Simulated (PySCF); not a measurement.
# diboron tetrafluoride (B₂F₄): spin-spin couplings and electronic excitations at several levels of theory

Aim: compute the spin-spin couplings and electronic excitations of diboron tetrafluoride (B₂F₄) (`FB(F)B(F)F`) at several levels, and see how far they spread and what each costs.

Computed with PySCF 2.14.0, with density-fitted response routines of our own, on a single molecule in the gas phase. Atoms are numbered from 0 throughout.

### Step 1. The starting structure

6 atoms, charge 0, multiplicity 1; geometry from: GFN2-xTB. The atoms were then displaced at random by about 0.01 Å, so the start is not that level's minimum.

Bonds of the start (Å): F0–B1 1.32, B1–F2 1.33, B1–B3 1.76, B3–F4 1.29, B3–F5 1.29.

### Step 2. Relaxing the molecule at PBE0-D3(BJ)/def2-SVP

The job: settings as JSON, then the geometry in Å.

```
{"job": {"xc": "PBE0", "basis": "def2-SVP", "d3": "d3bj", "grid": 1, "shake": 0.01, "kind": "geom"}, "charge": 0, "multiplicity": 1}
F     -1.561770    -1.028160     0.458550
B     -0.854260    -0.074150    -0.116120
F     -1.580090     0.740330    -0.874780
B      0.882590     0.073550     0.101840
F      1.403830     0.754970     1.066560
F      1.733870    -0.496560    -0.680710
```

On the command line:

```sh
OMP_NUM_THREADS=1 python probes_run.py task.json out
```

One launch serves the whole session: the jobs run in the order shown.

What it wrote:

```text
step   0  E = -448.50868670  max force = 0.031883
step   1  E = -448.50834447  max force = 0.017239
step   2  E = -448.51052047  max force = 0.009367
step   3  E = -448.51099536  max force = 0.006320
step   4  E = -448.51129064  max force = 0.004663
step   5  E = -448.51135713  max force = 0.002190
step   6  E = -448.51139524  max force = 0.000680
step   7  E = -448.51140325  max force = 0.000384
optimisation converged
```

Run time: 16 s. Hardware: 1 thread of Arm Neoverse V2, shared host; peak memory 0.34 GiB.

Along the way: (the energy doesn't fall at every step)

| step | energy from step 0 (eV) | largest force component (eV/Å) |
| --- | --- | --- |
| 0 | 0.0000 | 1.6395 |
| 1 | 0.0093 | 0.8865 |
| 2 | -0.0499 | 0.4817 |
| 3 | -0.0628 | 0.3250 |
| 4 | -0.0709 | 0.2398 |
| 5 | -0.0727 | 0.1126 |
| 6 | -0.0737 | 0.0350 |
| 7 | -0.0739 | 0.0197 |

Close pairs (by a distance rule), those that changed most:

| bond | before (Å) | after (Å) | change (Å) |
| --- | --- | --- | --- |
| B1–B3 | 1.757 | 1.723 | -0.034 |
| B3–F5 | 1.289 | 1.318 | +0.029 |
| B3–F4 | 1.291 | 1.318 | +0.027 |
| B1–F2 | 1.329 | 1.318 | -0.011 |
| F0–B1 | 1.319 | 1.318 | -0.001 |

The final coordinates are the input of the step that follows.

| at the end point | value |
| --- | --- |
| point group (found at 0.08 Å tolerance) | D2d |
| rotational constants (GHz, main isotopes) | 5.282, 2.050, 2.034 |
| dipole moment (D) | 0.01 |

### Step 3. J couplings: B3LYP/def2-TZVP

The job: settings as JSON, then the geometry in Å.

```
{"job": {"kind": "j", "xc": "B3LYP", "basis": "def2-TZVP"}, "charge": 0, "multiplicity": 1}
F     -0.698876    -1.502221     0.964731
B     -0.713983    -0.442346     0.180954
F     -1.885111    -0.082314    -0.305059
B      0.722786     0.431652    -0.193237
F      1.145622     1.428317     0.558995
F      1.451284     0.137649    -1.251313
```

With the program's defaults for keys left out, this is: B3LYP/def2-TZVP indirect spin-spin coupling, non-relativistic, gas phase.

What it wrote:

```text
coarse grid: 6520 points
cycle   1  E = -449.3781740177  dE =  7.047e-01  |g| = 9.371e-01  |ddm| = 2.094e+00
cycle   2  E = -449.1322279087  dE =  2.459e-01  |g| = 1.617e+00  |ddm| = 1.036e+00
cycle   3  E = -449.5102314582  dE = -3.780e-01  |g| = 1.774e-02  |ddm| = 6.543e-01
cycle   4  E = -449.5102933784  dE = -6.192e-05  |g| = 7.940e-03  |ddm| = 3.346e-02
cycle   5  E = -449.5103073396  dE = -1.396e-05  |g| = 1.254e-03  |ddm| = 9.416e-03
cycle   6  E = -449.5103075293  dE = -1.897e-07  |g| = 5.897e-04  |ddm| = 1.029e-03
final grid: 68832 points
cycle   7  E = -449.5114364743  dE = -1.906e-04  |g| = 4.538e-03  |ddm| = 4.265e-02
cycle   8  E = -449.5114336907  dE =  2.784e-06  |g| = 6.198e-03  |ddm| = 4.134e-03
cycle   9  E = -449.5114389424  dE = -5.252e-06  |g| = 5.441e-04  |ddm| = 2.537e-03
cycle  10  E = -449.5114389836  dE = -4.125e-08  |g| = 1.103e-04  |ddm| = 2.809e-04
cycle  11  E = -449.5114389849  dE = -1.269e-09  |g| = 5.656e-05  |ddm| = 6.849e-05
cycle  12  E = -449.5114389854  dE = -4.540e-10  |g| = 3.392e-06  |ddm| = 2.650e-05
converged SCF energy = -449.5114389854

Indirect spin-spin couplings (Hz)
  i      j    bonds     total        FC       PSO       DSO        SD
  0 F    1 B    1   -179.885  -125.482   -54.408     0.887    -0.883
  0 F    2 F    2   -275.310     3.355  -282.323    -1.067     4.725
  0 F    3 B    2     83.010    80.510     1.221     0.177     1.103
  0 F    4 F    3     22.795    19.355     9.081    -0.577    -5.065
  0 F    5 F    3     24.336    20.313     9.763    -0.595    -5.145
  1 B    2 F    1   -180.016  -125.549   -54.464     0.888    -0.891
  1 B    3 B    1    169.332   168.370    -0.166     0.564     0.563
  1 B    4 F    2     83.055    80.565     1.221     0.177     1.092
  1 B    5 F    2     83.239    80.776     1.228     0.180     1.055
  2 F    3 B    2     83.081    80.632     1.225     0.180     1.045
  2 F    4 F    3     24.067    20.176     9.725    -0.593    -5.242
  2 F    5 F    3     22.274    19.177     9.165    -0.570    -5.498
  3 B    4 F    1   -180.071  -125.685   -54.392     0.888    -0.882
  3 B    5 F    1   -179.618  -125.138   -54.474     0.887    -0.894
  4 F    5 F    2   -275.231     3.322  -282.201    -1.069     4.716
```

Wall time 20 s (1 thread of Arm Neoverse V2, shared host); peak memory 0.73 GiB.

The basis is not made for couplings: without tight functions at the nuclei these values are rough.

A choice of the couplings up to four bonds, sorted by the number of bonds, with means over like pairs; isotopes 11B, 19F:

| pair | bonds | J (Hz) | Fermi contact (Hz) | dihedral (°) |
| --- | --- | --- | --- | --- |
| F0–B1 | 1 | -179.9 | -125.5 | – |
| B1–B3 | 1 | 169.3 | 168.4 | – |
| F0–F2 | 2 | -275.3 | 3.3 | – |
| F0–B3 | 2 | 83.1 | 80.6 | – |
| F0–F4 | 3 | 23.4 | 19.8 | -89 |

Quadrupole couplings from the field gradients of the same density:

| atom | isotope | eQq/h (MHz) | η |
| --- | --- | --- | --- |
| B1 | 11B | 3.736 | 0.59 |
| B3 | 11B | 3.736 | 0.59 |

### Step 4. J couplings: B3LYP/cc-pVTZ

Settings changed since step 3:

```diff
@@ -1,2 +1,2 @@
-{"job": {"kind": "j", "xc": "B3LYP", "basis": "def2-TZVP"}, "charge": 0, "multiplicity": 1}
+{"job": {"kind": "j", "xc": "B3LYP", "basis": "cc-pVTZ"}, "charge": 0, "multiplicity": 1}
 F     -0.698876    -1.502221     0.964731
```

With the program's defaults for keys left out, this is: B3LYP/cc-pVTZ indirect spin-spin coupling, non-relativistic, gas phase.

What it wrote:

```text
coarse grid: 6520 points
cycle   1  E = -449.3636069272  dE =  6.957e-01  |g| = 9.405e-01  |ddm| = 5.290e+00
cycle   2  E = -449.1230661214  dE =  2.405e-01  |g| = 1.616e+00  |ddm| = 2.507e+00
cycle   3  E = -449.4950581292  dE = -3.720e-01  |g| = 1.843e-02  |ddm| = 1.560e+00
cycle   4  E = -449.4951209412  dE = -6.281e-05  |g| = 8.780e-03  |ddm| = 5.065e-02
cycle   5  E = -449.4951380125  dE = -1.707e-05  |g| = 1.373e-03  |ddm| = 1.647e-02
cycle   6  E = -449.4951382182  dE = -2.057e-07  |g| = 6.741e-04  |ddm| = 2.058e-03
final grid: 68832 points
cycle   7  E = -449.4879266514  dE = -1.857e-04  |g| = 2.951e-03  |ddm| = 7.313e-02
cycle   8  E = -449.4879263074  dE =  3.440e-07  |g| = 3.054e-03  |ddm| = 6.187e-03
cycle   9  E = -449.4879275061  dE = -1.199e-06  |g| = 8.614e-04  |ddm| = 3.822e-03
cycle  10  E = -449.4879276053  dE = -9.925e-08  |g| = 1.035e-04  |ddm| = 8.165e-04
cycle  11  E = -449.4879276064  dE = -1.096e-09  |g| = 6.308e-05  |ddm| = 1.705e-04
cycle  12  E = -449.4879276070  dE = -5.373e-10  |g| = 7.451e-06  |ddm| = 6.285e-05
converged SCF energy = -449.4879276070

Indirect spin-spin couplings (Hz)
  i      j    bonds     total        FC       PSO       DSO        SD
  0 F    1 B    1   -204.117  -148.479   -55.909     0.885    -0.615
  0 F    2 F    2   -264.793    13.282  -281.574    -1.071     4.569
  0 F    3 B    2     77.900    75.504     1.164     0.175     1.057
  0 F    4 F    3     22.413    18.637     9.298    -0.578    -4.944
  0 F    5 F    3     23.633    19.269     9.982    -0.596    -5.022
  1 B    2 F    1   -204.005  -148.305   -55.965     0.886    -0.622
  1 B    3 B    1    148.737   147.762    -0.163     0.562     0.575
  1 B    4 F    2     77.962    75.574     1.165     0.176     1.047
  1 B    5 F    2     78.092    75.729     1.174     0.179     1.010
  2 F    3 B    2     77.971    75.623     1.170     0.179     1.000
  2 F    4 F    3     23.404    19.171     9.945    -0.594    -5.118
  2 F    5 F    3     22.037    18.605     9.381    -0.571    -5.377
  3 B    4 F    1   -204.200  -148.580   -55.893     0.886    -0.613
  3 B    5 F    1   -203.748  -148.034   -55.976     0.886    -0.623
  4 F    5 F    2   -264.739    13.223  -281.447    -1.072     4.558
```

Run time: 18 s. Hardware: 1 thread of Arm Neoverse V2, shared host; peak memory 0.72 GiB.

This basis has no tight s functions, so the Fermi-contact terms are rough.

In short: J(F0,F2) -264.8 Hz, J(F0,B1) -204.0 Hz, J(B1,B3) 148.7 Hz (means over like pairs).

### Step 5. Indirect couplings: B3LYP/6-31G*

Settings changed since step 4:

```diff
@@ -1,2 +1,2 @@
-{"job": {"kind": "j", "xc": "B3LYP", "basis": "cc-pVTZ"}, "charge": 0, "multiplicity": 1}
+{"job": {"kind": "j", "xc": "B3LYP", "basis": "6-31G*"}, "charge": 0, "multiplicity": 1}
 F     -0.698876    -1.502221     0.964731
```

Method: B3LYP/6-31G* indirect spin-spin coupling, non-relativistic, gas phase.

What it wrote:

```text
coarse grid: 6520 points
cycle   1  E = -449.1430875379  dE =  6.917e-01  |g| = 9.483e-01  |ddm| = 2.502e+00
cycle   2  E = -448.9095370170  dE =  2.336e-01  |g| = 1.546e+00  |ddm| = 1.372e+00
cycle   3  E = -449.2876498312  dE = -3.781e-01  |g| = 2.491e-02  |ddm| = 8.643e-01
cycle   4  E = -449.2878101598  dE = -1.603e-04  |g| = 8.025e-03  |ddm| = 3.712e-02
cycle   5  E = -449.2878265306  dE = -1.637e-05  |g| = 9.001e-04  |ddm| = 8.390e-03
cycle   6  E = -449.2878266441  dE = -1.135e-07  |g| = 3.747e-04  |ddm| = 6.361e-04
final grid: 68832 points
cycle   7  E = -449.2877133753  dE = -3.937e-05  |g| = 1.266e-03  |ddm| = 1.771e-02
cycle   8  E = -449.2877132830  dE =  9.228e-08  |g| = 1.525e-03  |ddm| = 1.662e-03
cycle   9  E = -449.2877136453  dE = -3.623e-07  |g| = 2.625e-04  |ddm| = 9.705e-04
cycle  10  E = -449.2877136554  dE = -1.012e-08  |g| = 6.807e-05  |ddm| = 1.678e-04
cycle  11  E = -449.2877136561  dE = -6.341e-10  |g| = 3.437e-05  |ddm| = 5.681e-05
cycle  12  E = -449.2877136563  dE = -1.819e-10  |g| = 1.778e-06  |ddm| = 1.890e-05
converged SCF energy = -449.2877136563

Indirect spin-spin couplings (Hz)
  i      j    bonds     total        FC       PSO       DSO        SD
  0 F    1 B    1    -83.327   -36.224   -46.973     1.024    -1.154
  0 F    2 F    2   -155.451   111.903  -271.456    -0.885     4.988
  0 F    3 B    2     67.235    64.869     1.127     0.198     1.042
  0 F    4 F    3     21.598    18.352     8.191    -0.516    -4.428
  0 F    5 F    3     22.977    19.107     8.912    -0.534    -4.508
  1 B    2 F    1    -83.726   -36.555   -47.035     1.024    -1.160
  1 B    3 B    1    184.782   183.792    -0.091     0.565     0.516
  1 B    4 F    2     67.294    64.935     1.128     0.198     1.033
  1 B    5 F    2     67.368    65.033     1.134     0.201     1.000
  2 F    3 B    2     67.281    64.957     1.131     0.201     0.992
  2 F    4 F    3     22.753    19.002     8.878    -0.532    -4.595
  2 F    5 F    3     21.107    18.175     8.268    -0.509    -4.826
  3 B    4 F    1    -83.443   -36.354   -46.960     1.024    -1.153
  3 B    5 F    1    -83.428   -36.242   -47.048     1.024    -1.162
  4 F    5 F    2   -155.351   111.893  -271.330    -0.886     4.972
```

Wall time 6.7 s (1 thread of Arm Neoverse V2, shared host); peak memory 0.42 GiB.

This basis has no tight s functions, so the Fermi-contact terms are rough.

Key values: J(B1,B3) 184.8 Hz, J(F0,F2) -155.4 Hz, J(F0,B1) -83.5 Hz (means over like pairs).

### Step 6. Ultraviolet spectrum: HF/def2-SVPD

Settings changed since step 5:

```diff
@@ -1,2 +1,2 @@
-{"job": {"kind": "j", "xc": "B3LYP", "basis": "6-31G*"}, "charge": 0, "multiplicity": 1}
+{"job": {"kind": "uv", "xc": "HF", "basis": "def2-SVPD", "ip": true}, "charge": 0, "multiplicity": 1}
 F     -0.698876    -1.502221     0.964731
```

Level: TDDFT HF/def2-SVPD, vertical, gas phase, core orbitals frozen in the response.

What it wrote:

```text
final grid: 68832 points
cycle   1  E = -446.8786085485  dE =  7.238e-01  |g| = 8.187e-01  |ddm| = 3.260e+00
cycle   2  E = -446.9892939859  dE = -1.107e-01  |g| = 4.640e-01  |ddm| = 1.101e+00
cycle   3  E = -447.0244671619  dE = -3.517e-02  |g| = 6.276e-02  |ddm| = 3.779e-01
cycle   4  E = -447.0256067453  dE = -1.140e-03  |g| = 1.244e-02  |ddm| = 1.019e-01
cycle   5  E = -447.0256801481  dE = -7.340e-05  |g| = 2.044e-03  |ddm| = 3.096e-02
cycle   6  E = -447.0256826762  dE = -2.528e-06  |g| = 3.590e-04  |ddm| = 8.430e-03
cycle   7  E = -447.0256827445  dE = -6.826e-08  |g| = 6.498e-05  |ddm| = 1.479e-03
cycle   8  E = -447.0256827466  dE = -2.125e-09  |g| = 1.260e-05  |ddm| = 2.262e-04
cycle   9  E = -447.0256827467  dE = -5.252e-11  |g| = 6.109e-06  |ddm| = 2.580e-05
converged SCF energy = -447.0256827467

Static polarisability (au): isotropic 23.657, principal 22.887 22.999 25.084

Singlet excitations
state   eV       nm        f      main configurations
  1   8.8929    139.4   0.07254   H->L+2 0.85
  2   8.9671    138.3   0.07271   H->L+3 0.84
  3  11.4519    108.3   0.00000   H->L 0.92
  4  12.2201    101.5   0.21736   H->L+1 0.79
  5  12.4172     99.8   0.00000   H-1->L+2 0.41, H-2->L+3 0.35
  6  12.4308     99.7   0.00005   H-2->L+2 0.41, H-1->L+3 0.35
  7  13.5094     91.8   0.06207   H-3->L+2 0.41, H-4->L+3 0.34
  8  13.5180     91.7   0.05969   H-4->L+2 0.38, H-3->L+3 0.37
  9  13.9835     88.7   0.01059   H->L+5 0.37, H-2->L 0.11, H->L+9 0.10
 10  13.9995     88.6   0.00845   H->L+4 0.36, H->L+7 0.12, H-1->L 0.11

Triplet excitations (Tamm-Dancoff, eV): 7.0447 7.1371 10.9577 11.5991
Vertical ionisation energy (delta-SCF) = 13.1473 eV
```

Wall time 4.9 s (1 thread of Arm Neoverse V2, shared host); peak memory 0.47 GiB.

The orbitals next to the gap, with their largest atomic shares:

| orbital | eV | atoms |
| --- | --- | --- |
| HOMO−3 | -18.55 | F0 24 %, F2 24 %, F4 23 % |
| HOMO−2 | -18.42 | F4 37 %, F5 37 %, F0 11 % |
| HOMO−1 | -18.42 | F0 37 %, F2 37 %, F4 11 % |
| HOMO | -14.41 | B1 28 %, B3 28 %, F5 11 % |
| LUMO | 1.90 | B3 42 %, B1 42 %, F0 4 % |
| LUMO+1 | 2.60 | B1 29 %, B3 29 %, F2 10 % |
| LUMO+2 | 2.70 | B3 25 %, B1 25 %, F4 13 % |

With each of the 10 states as a Gaussian band of 0.4 eV half-width at 1/e, the curve within the window shown has maxima at 139 nm (ε 5,800), 101 nm (ε 8,600) L/(mol cm). Beyond the last state computed it falls off for lack of states. The curve at chosen wavelengths:

(nm, ε (L/mol/cm)): (100, 7219), (102, 8574), (104, 5042), (106, 1588), (108, 287), (110, 32), (112, 2), (114, 0), (116, 0), (118, 0), (120, 0), (122, 1), (124, 5), (125, 14), (127, 82), (129, 337), (131, 1009), (133, 2268), (135, 3923), (137, 5338), (139, 5827), (141, 5197), (143, 3852), (145, 2408), (147, 1288), (149, 597)

Further results of this job:

| property | computed |
| --- | --- |
| dipole moment (D) | 0.01 |
| polarisability (Å³) | 3.51 |
| HOMO–LUMO gap (eV) | 16.32 |
| −ε(HOMO) (eV) | 14.41 |

### Step 7. Excited states and response: LDA/def2-SVPD

Settings changed since step 6:

```diff
@@ -1,2 +1,2 @@
-{"job": {"kind": "uv", "xc": "HF", "basis": "def2-SVPD", "ip": true}, "charge": 0, "multiplicity": 1}
+{"job": {"kind": "uv", "xc": "LDA", "basis": "def2-SVPD", "ip": true}, "charge": 0, "multiplicity": 1}
 F     -0.698876    -1.502221     0.964731
```

With the program's defaults for keys left out, this is: TDDFT LDA/def2-SVPD, vertical, gas phase, core orbitals frozen in the response.

What it wrote:

```text
coarse grid: 6520 points
cycle   1  E = -445.8378492665  dE =  5.974e-01  |g| = 6.838e-01  |ddm| = 3.478e+00
cycle   2  E = -445.5517186940  dE =  2.861e-01  |g| = 1.505e+00  |ddm| = 1.768e+00
cycle   3  E = -445.9159900760  dE = -3.643e-01  |g| = 3.317e-02  |ddm| = 1.076e+00
cycle   4  E = -445.9162690231  dE = -2.789e-04  |g| = 1.456e-02  |ddm| = 7.573e-02
cycle   5  E = -445.9163182742  dE = -4.925e-05  |g| = 2.400e-03  |ddm| = 1.964e-02
cycle   6  E = -445.9163190739  dE = -7.998e-07  |g| = 8.233e-04  |ddm| = 2.168e-03
final grid: 68832 points
cycle   7  E = -445.9262979446  dE = -8.844e-05  |g| = 5.755e-03  |ddm| = 5.520e-02
cycle   8  E = -445.9262821689  dE =  1.578e-05  |g| = 1.137e-02  |ddm| = 1.185e-02
cycle   9  E = -445.9263031544  dE = -2.099e-05  |g| = 4.791e-04  |ddm| = 8.108e-03
cycle  10  E = -445.9263031680  dE = -1.361e-08  |g| = 4.017e-04  |ddm| = 7.743e-04
cycle  11  E = -445.9263031947  dE = -2.676e-08  |g| = 3.005e-05  |ddm| = 3.395e-04
cycle  12  E = -445.9263031949  dE = -1.521e-10  |g| = 4.119e-06  |ddm| = 3.483e-05
converged SCF energy = -445.9263031949

Static polarisability (au): isotropic 30.091, principal 28.548 28.726 33.000

Singlet excitations
state   eV       nm        f      main configurations
  1   6.8563    180.8   0.03633   H->L 0.98
  2   6.9160    179.3   0.03639   H->L+1 0.98
  3   8.4443    146.8   0.00000   H-1->L 0.92
  4   8.4960    145.9   0.00454   H-2->L 0.79, H-1->L+1 0.17
  5   8.5198    145.5   0.00002   H-2->L+1 0.90
  6   8.5899    144.3   0.02984   H-1->L+1 0.77, H-2->L 0.15
  7   8.6335    143.6   0.00000   H->L+2 0.95
  8   8.9865    138.0   0.00298   H-3->L 0.54, H-4->L+1 0.42
  9   8.9916    137.9   0.00150   H-3->L+1 0.48, H-4->L 0.48
 10   9.1289    135.8   0.17308   H->L+3 0.97

Triplet excitations (Tamm-Dancoff, eV): 5.8649 5.9341 8.2671 8.2697
Vertical ionisation energy (delta-SCF) = 12.4855 eV
```

Wall time 29 s (1 thread of Arm Neoverse V2, shared host); peak memory 0.42 GiB.

In short: HOMO -8.65 eV, LUMO -2.40 eV; lowest singlet 6.86 eV.

### Step 8. Ultraviolet spectrum: PBE/def2-SVPD

Settings changed since step 7:

```diff
@@ -1,2 +1,2 @@
-{"job": {"kind": "uv", "xc": "LDA", "basis": "def2-SVPD", "ip": true}, "charge": 0, "multiplicity": 1}
+{"job": {"kind": "uv", "xc": "PBE", "basis": "def2-SVPD", "ip": true}, "charge": 0, "multiplicity": 1}
 F     -0.698876    -1.502221     0.964731
```

With the program's defaults for keys left out, this is: TDDFT PBE/def2-SVPD, vertical, gas phase, core orbitals frozen in the response.

What it wrote:

```text
coarse grid: 6520 points
cycle   1  E = -448.3656138480  dE =  6.254e-01  |g| = 7.503e-01  |ddm| = 3.470e+00
cycle   2  E = -448.0399463240  dE =  3.257e-01  |g| = 1.603e+00  |ddm| = 1.825e+00
cycle   3  E = -448.4580676843  dE = -4.181e-01  |g| = 3.994e-02  |ddm| = 1.150e+00
cycle   4  E = -448.4585070494  dE = -4.394e-04  |g| = 1.479e-02  |ddm| = 8.960e-02
cycle   5  E = -448.4585592377  dE = -5.219e-05  |g| = 2.476e-03  |ddm| = 2.156e-02
cycle   6  E = -448.4585601393  dE = -9.016e-07  |g| = 7.511e-04  |ddm| = 2.207e-03
final grid: 68832 points
cycle   7  E = -448.5303667614  dE = -9.403e-05  |g| = 2.050e-03  |ddm| = 5.541e-02
cycle   8  E = -448.5303658984  dE =  8.629e-07  |g| = 3.244e-03  |ddm| = 5.659e-03
cycle   9  E = -448.5303676722  dE = -1.774e-06  |g| = 8.128e-04  |ddm| = 3.224e-03
cycle  10  E = -448.5303677932  dE = -1.209e-07  |g| = 9.733e-05  |ddm| = 9.472e-04
cycle  11  E = -448.5303677945  dE = -1.311e-09  |g| = 5.654e-05  |ddm| = 1.393e-04
cycle  12  E = -448.5303677950  dE = -5.022e-10  |g| = 1.031e-05  |ddm| = 4.776e-05
converged SCF energy = -448.5303677950

Static polarisability (au): isotropic 30.134, principal 28.532 28.711 33.159

Singlet excitations
state   eV       nm        f      main configurations
  1   6.9519    178.3   0.03627   H->L 0.98
  2   7.0122    176.8   0.03633   H->L+1 0.98
  3   8.4144    147.3   0.00000   H->L+2 0.95
  4   8.5168    145.6   0.00000   H-1->L 0.93
  5   8.5507    145.0   0.00268   H-2->L 0.77, H-1->L+1 0.20
  6   8.5884    144.4   0.00001   H-2->L+1 0.94
  7   8.6527    143.3   0.01647   H-1->L+1 0.72, H-2->L 0.17
  8   8.9402    138.7   0.18099   H->L+3 0.93
  9   9.0459    137.1   0.00335   H-3->L 0.55, H-4->L+1 0.41
 10   9.0509    137.0   0.00170   H-4->L 0.48, H-3->L+1 0.48

Triplet excitations (Tamm-Dancoff, eV): 5.8187 5.8892 8.1386 8.3003
Vertical ionisation energy (delta-SCF) = 12.2515 eV
Vertical electron affinity (delta-SCF) = -1.0450 eV
```

Wall time 27 s (1 thread of Arm Neoverse V2, shared host); peak memory 0.48 GiB.

Key values: HOMO -8.49 eV, LUMO -2.08 eV; lowest singlet 6.95 eV.

(Part 1 of 2 ends here.)
